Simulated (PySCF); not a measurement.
# MnH₆O₆: ligand-field states, part 2 of 2

PySCF 2.14.0. Atoms count from 0. Earlier steps stand in the parts before.

### Step 5. Ligand-field states: state-averaged CASSCF (axial bond length × 1.05)

The job: settings as JSON, then the geometry in Å.

```
{"job": {"kind": "lf", "basis": {"metal": "x2c-TZVPall", "ligand": "x2c-SVPall"}, "nevpt": true, "reuse": true}, "charge": 0, "metal": "Mn", "open_shell": "d1"}
Mn     0.000000     0.000000     0.000000
O      0.000000     0.000000     1.790300
H      0.800000     0.000000     2.330300
O      0.000000     0.000000    -1.790300
H     -0.800000     0.000000    -2.330300
O      1.705000     0.000000     0.000000
H      2.245000     0.800000     0.000000
O     -1.705000     0.000000     0.000000
H     -2.245000    -0.800000     0.000000
O      0.000000     1.705000     0.000000
H      0.000000     2.245000     0.800000
O     -0.000000    -1.705000     0.000000
H     -0.000000    -2.245000    -0.800000
```

Level: state-averaged CASSCF of the metal d shell, SC-NEVPT2 on the averaged canonical orbitals, state-interaction spin-orbit coupling.

Log:

```text
basis functions 162, electrons 79, active (1e, 5o)
start from the orbitals of the previous structure
stage 1: DIIS on the effective Fock matrix, level shift 0.30
cycle   1  E = -1603.9425887343  dE = -1.604e+03  max|g| = 5.980e+00
cycle   2  E = -1606.3150514104  dE = -2.372e+00  max|g| = 2.177e+00
cycle   3  E = -1604.9241545489  dE =  1.391e+00  max|g| = 2.059e+00
cycle   4  E = -1608.9025628207  dE = -3.978e+00  max|g| = 5.644e-01
cycle   5  E = -1609.1225473243  dE = -2.200e-01  max|g| = 5.160e-01
cycle   6  E = -1609.1149416204  dE =  7.606e-03  max|g| = 4.517e-01
cycle   7  E = -1609.1283810372  dE = -1.344e-02  max|g| = 4.023e-01
cycle   8  E = -1609.1609594350  dE = -3.258e-02  max|g| = 3.221e-01
cycle   9  E = -1609.1744616314  dE = -1.350e-02  max|g| = 2.302e-01
cycle  10  E = -1609.1559050627  dE =  1.856e-02  max|g| = 3.743e-01
...
cycle  39  E = -1609.2834248569  dE = -4.386e-06  max|g| = 4.196e-04
cycle  40  E = -1609.2834261571  dE = -1.300e-06  max|g| = 3.320e-04
cycle  41  E = -1609.2834266436  dE = -4.866e-07  max|g| = 1.603e-04
cycle  42  E = -1609.2834268669  dE = -2.233e-07  max|g| = 1.097e-04
cycle  43  E = -1609.2834269539  dE = -8.695e-08  max|g| = 1.291e-04
cycle  44  E = -1609.2834269733  dE = -1.941e-08  max|g| = 1.512e-04
cycle  45  E = -1609.2834270032  dE = -2.985e-08  max|g| = 4.333e-05
cycle  46  E = -1609.2834270121  dE = -8.965e-09  max|g| = 3.206e-05
cycle  47  E = -1609.2834270165  dE = -4.354e-09  max|g| = 1.886e-05
cycle  48  E = -1609.2834270178  dE = -1.338e-09  max|g| = 1.061e-05
cycle  49  E = -1609.2834270183  dE = -5.123e-10  max|g| = 6.816e-06
converged average energy = -1609.2834270183

 mult deg   label        CASSCF/cm-1   NEVPT2/cm-1
   2   1   2Ag                 0.0           0.0
   2   1   2Ag              1487.9        4230.5
   2   1   2Ag              2760.5        6211.4
   2   1   2Ag             33707.2       35809.6
   2   1   2Ag             36962.2       40382.2

spin-orbit levels / cm-1
      0.00  x2  2Ag 1.00
   4235.06  x2  2Ag 0.99
   6238.73  x2  2Ag 0.99
  35826.36  x2  2Ag 1.00
  40398.90  x2  2Ag 1.00
```

Run time: 15 s. Hardware: 1 thread of Intel Xeon Platinum 8488C, shared host; peak memory 0.38 GiB.

Warnings kept with the result: strongly covalent, metal-shell active space is small for this complex.

From this job:

```
             quantity     value
spin-orbit constant ζ  298 cm⁻¹
```

Powder susceptibility:

```
T (K)  χT (cm³ K/mol)  μ(eff)
    2           0.343    1.66
   20           0.344    1.66
  100           0.348    1.67
  300           0.360    1.70
```

### Step 6. Ligand-field states: state-averaged CASSCF (axial bond length × 1.1)

The job, as its differences from that of step 5:

```diff
@@ -2,6 +2,6 @@
 Mn     0.000000     0.000000     0.000000
-O      0.000000     0.000000     1.790300
-H      0.800000     0.000000     2.330300
-O      0.000000     0.000000    -1.790300
-H     -0.800000     0.000000    -2.330300
+O      0.000000     0.000000     1.875500
+H      0.800000     0.000000     2.415500
+O      0.000000     0.000000    -1.875500
+H     -0.800000     0.000000    -2.415500
 O      1.705000     0.000000     0.000000
```

Level: state-averaged CASSCF of the metal d shell, SC-NEVPT2 on the averaged canonical orbitals, state-interaction spin-orbit coupling.

Log:

```text
basis functions 162, electrons 79, active (1e, 5o)
start from the orbitals of the previous structure
stage 1: DIIS on the effective Fock matrix, level shift 0.30
cycle   1  E = -1608.2834769699  dE = -1.608e+03  max|g| = 2.155e+00
cycle   2  E = -1609.2289181215  dE = -9.454e-01  max|g| = 2.031e-01
cycle   3  E = -1608.9727066573  dE =  2.562e-01  max|g| = 7.288e-01
cycle   4  E = -1609.1373899422  dE = -1.647e-01  max|g| = 2.943e-01
cycle   5  E = -1609.2708170065  dE = -1.334e-01  max|g| = 7.003e-02
cycle   6  E = -1609.0267717345  dE =  2.440e-01  max|g| = 6.461e-01
cycle   7  E = -1607.3278668465  dE =  1.699e+00  max|g| = 1.960e+00
cycle   8  E = -1605.3490466407  dE =  1.979e+00  max|g| = 2.825e+00
cycle   9  E = -1604.2654604392  dE =  1.084e+00  max|g| = 3.218e+00
cycle  10  E = -1603.8209622895  dE =  4.445e-01  max|g| = 3.406e+00
cycle  11  E = -1603.6435705180  dE =  1.774e-01  max|g| = 3.479e+00
cycle  12  E = -1603.6637576986  dE = -2.019e-02  max|g| = 3.472e+00
cycle  13  E = -1603.6870246026  dE = -2.327e-02  max|g| = 3.458e+00
cycle  14  E = -1603.7235306076  dE = -3.651e-02  max|g| = 3.442e+00
cycle  15  E = -1603.7129707873  dE =  1.056e-02  max|g| = 3.253e+00
stage 2: quasi-Newton rotations from the point of smallest gradient
cycle  18  E = -1609.2745293983  dE = -3.712e-03  max|g| = 3.619e-02
cycle  19  E = -1609.2774939203  dE = -2.965e-03  max|g| = 1.548e-02
cycle  20  E = -1609.2784797007  dE = -9.858e-04  max|g| = 1.693e-02
cycle  21  E = -1609.2790311336  dE = -5.514e-04  max|g| = 9.892e-03
cycle  22  E = -1609.2793695771  dE = -3.384e-04  max|g| = 4.344e-03
cycle  23  E = -1609.2794913541  dE = -1.218e-04  max|g| = 3.414e-03
cycle  24  E = -1609.2795725635  dE = -8.121e-05  max|g| = 2.633e-03
cycle  25  E = -1609.2796015742  dE = -2.901e-05  max|g| = 1.625e-03
cycle  26  E = -1609.2796199987  dE = -1.842e-05  max|g| = 1.677e-03
cycle  27  E = -1609.2796312803  dE = -1.128e-05  max|g| = 1.233e-03
cycle  28  E = -1609.2796369759  dE = -5.696e-06  max|g| = 6.061e-04
cycle  29  E = -1609.2796387183  dE = -1.742e-06  max|g| = 3.578e-04
cycle  30  E = -1609.2796393872  dE = -6.689e-07  max|g| = 1.817e-04
cycle  31  E = -1609.2796395998  dE = -2.126e-07  max|g| = 1.418e-04
cycle  32  E = -1609.2796396448  dE = -4.503e-08  max|g| = 2.679e-04
cycle  33  E = -1609.2796397009  dE = -5.612e-08  max|g| = 2.074e-04
cycle  34  E = -1609.2796397364  dE = -3.545e-08  max|g| = 5.921e-05
cycle  35  E = -1609.2796397479  dE = -1.148e-08  max|g| = 2.398e-05
cycle  36  E = -1609.2796397523  dE = -4.457e-09  max|g| = 1.531e-05
cycle  37  E = -1609.2796397535  dE = -1.142e-09  max|g| = 8.020e-06
converged average energy = -1609.2796397535

 mult deg   label        CASSCF/cm-1   NEVPT2/cm-1
   2   1   2Ag                 0.0           0.0
   2   1   2Ag              1861.6        7768.0
   2   1   2Ag              4441.9       12049.5
   2   1   2Ag             32213.9       35009.2
   2   1   2Ag             37154.7       44340.8

spin-orbit levels / cm-1
      0.00  x2  2Ag 1.00
   7771.60  x2  2Ag 1.00
  12062.56  x2  2Ag 1.00
  35021.27  x2  2Ag 1.00
  44352.41  x2  2Ag 1.00
```

Wall time 13 s (1 thread of Intel Xeon Platinum 8488C, shared host); peak memory 0.38 GiB.

Warnings kept with the result: an active orbital is not mainly the metal shell.

An active orbital is only 56 % metal, under the run's own bar for a metal shell, so levels, ζ, ground spin and magnetism of this run may not be those of the metal's shell and are not read here.

### Step 7. Ligand-field states: state-averaged CASSCF (axial bond length × 1.2)

The job, as its differences from that of step 6:

```diff
@@ -2,6 +2,6 @@
 Mn     0.000000     0.000000     0.000000
-O      0.000000     0.000000     1.875500
-H      0.800000     0.000000     2.415500
-O      0.000000     0.000000    -1.875500
-H     -0.800000     0.000000    -2.415500
+O      0.000000     0.000000     2.046000
+H      0.800000     0.000000     2.586000
+O      0.000000     0.000000    -2.046000
+H     -0.800000     0.000000    -2.586000
 O      1.705000     0.000000     0.000000
```

Method: state-averaged CASSCF of the metal d shell, SC-NEVPT2 on the averaged canonical orbitals, state-interaction spin-orbit coupling.

Log:

```text
basis functions 162, electrons 79, active (1e, 5o)
start from the orbitals of the previous structure
stage 1: DIIS on the effective Fock matrix, level shift 0.30
cycle   1  E = -1607.4694303056  dE = -1.607e+03  max|g| = 2.571e+00
cycle   2  E = -1609.1114848722  dE = -1.642e+00  max|g| = 3.863e-01
cycle   3  E = -1608.6514691105  dE =  4.600e-01  max|g| = 6.831e-01
cycle   4  E = -1608.9847357041  dE = -3.333e-01  max|g| = 4.792e-01
cycle   5  E = -1608.3286189237  dE =  6.561e-01  max|g| = 1.071e+00
cycle   6  E = -1606.9108775260  dE =  1.418e+00  max|g| = 1.885e+00
cycle   7  E = -1605.4892154062  dE =  1.422e+00  max|g| = 2.209e+00
cycle   8  E = -1604.5883393205  dE =  9.009e-01  max|g| = 2.812e+00
cycle   9  E = -1604.0609362637  dE =  5.274e-01  max|g| = 3.009e+00
cycle  10  E = -1603.4997204213  dE =  5.612e-01  max|g| = 3.096e+00
...
cycle  44  E = -1609.2589565357  dE = -5.942e-08  max|g| = 1.174e-04
cycle  45  E = -1609.2589565470  dE = -1.128e-08  max|g| = 3.053e-04
cycle  46  E = -1609.2589566110  dE = -6.399e-08  max|g| = 6.437e-05
cycle  47  E = -1609.2589566248  dE = -1.388e-08  max|g| = 4.896e-05
cycle  48  E = -1609.2589566421  dE = -1.723e-08  max|g| = 4.306e-05
cycle  49  E = -1609.2589566620  dE = -1.991e-08  max|g| = 4.158e-05
cycle  50  E = -1609.2589566679  dE = -5.961e-09  max|g| = 3.817e-05
cycle  51  E = -1609.2589566752  dE = -7.278e-09  max|g| = 2.163e-05
cycle  52  E = -1609.2589566787  dE = -3.467e-09  max|g| = 1.656e-05
cycle  53  E = -1609.2589566798  dE = -1.133e-09  max|g| = 1.503e-05
cycle  54  E = -1609.2589566806  dE = -7.954e-10  max|g| = 8.102e-06
converged average energy = -1609.2589566806

 mult deg   label        CASSCF/cm-1   NEVPT2/cm-1
   2   1   2Ag                 0.0           0.0
   2   1   2Ag              1441.2        3004.0
   2   1   2Ag              6048.6       12103.8
   2   1   2Ag             30862.0       16042.5
   2   1   2Ag             35597.9       44535.3

spin-orbit levels / cm-1
      0.00  x2  2Ag 1.00
   3024.17  x2  2Ag 1.00
  12113.93  x2  2Ag 1.00
  16070.23  x2  2Ag 1.00
  44553.88  x2  2Ag 1.00
```

Wall time 17 s (1 thread of Intel Xeon Platinum 8488C, shared host); peak memory 0.37 GiB.

Warnings kept with the result: an active orbital is not mainly the metal shell.

An active orbital is only 41 % metal, under the run's own bar for a metal shell, so levels, ζ, ground spin and magnetism of this run may not be those of the metal's shell and are not read here.

### Step 8. The runs side by side

From the NEVPT2 states (cm⁻¹; the spread is that of the fitted one-electron ligand-field levels):

```csv
step,setting,ground state,next state,orbital spread,ζ,"μ(eff), 300 K"
2,as given,2Ag,2Eg at 213,36565,300,1.48
3,axial bond length × 0.9,2Ag,2Ag at 2618,52104,303,1.69
4,axial bond length × 0.95,2Ag,2Ag at 1864,44099,302,1.67
5,axial bond length × 1.05,2Ag,2Ag at 4230,40382,298,1.70
```

### Step 9. Results

What follows sums up all 2 parts.

| quantity | value |
| --- | --- |
| spin-orbit constant ζ (step 2, state-averaged CASSCF) | 300 cm⁻¹ |
| ground multiplicity, μ(eff) at 300 K (step 2, 6 donors at 1.71 Å) | 2, 1.48 μB |
| ground multiplicity, μ(eff) at 300 K (step 3, 6 donors at 1.53 to 1.71 Å) | 2, 1.69 μB |
| ground multiplicity, μ(eff) at 300 K (step 4, 6 donors at 1.62 to 1.71 Å) | 2, 1.67 μB |
| ground multiplicity, μ(eff) at 300 K (step 5, 6 donors at 1.71 to 1.79 Å) | 2, 1.70 μB |

In words: In step 2 ζ is 58 % of the free ion's 518 cm⁻¹: an effective value, diluted by mixing with the ligands. In step 2, χT goes from 0.08 at 2 K to 0.27 cm³ K/mol at 300 K, as higher levels fill or mix in. Steps 6, 7 are set aside: its active space failed the test for the metal's shell. The spread of the ligand-field levels runs from 36565 cm⁻¹ (as given) to 52104 cm⁻¹ (axial bond length × 0.9); μ(eff) at 300 K: 1.48 to 1.70 μB. The bonding is strongly covalent, and an active space of the metal's shell alone is small for it, so these values are rough.
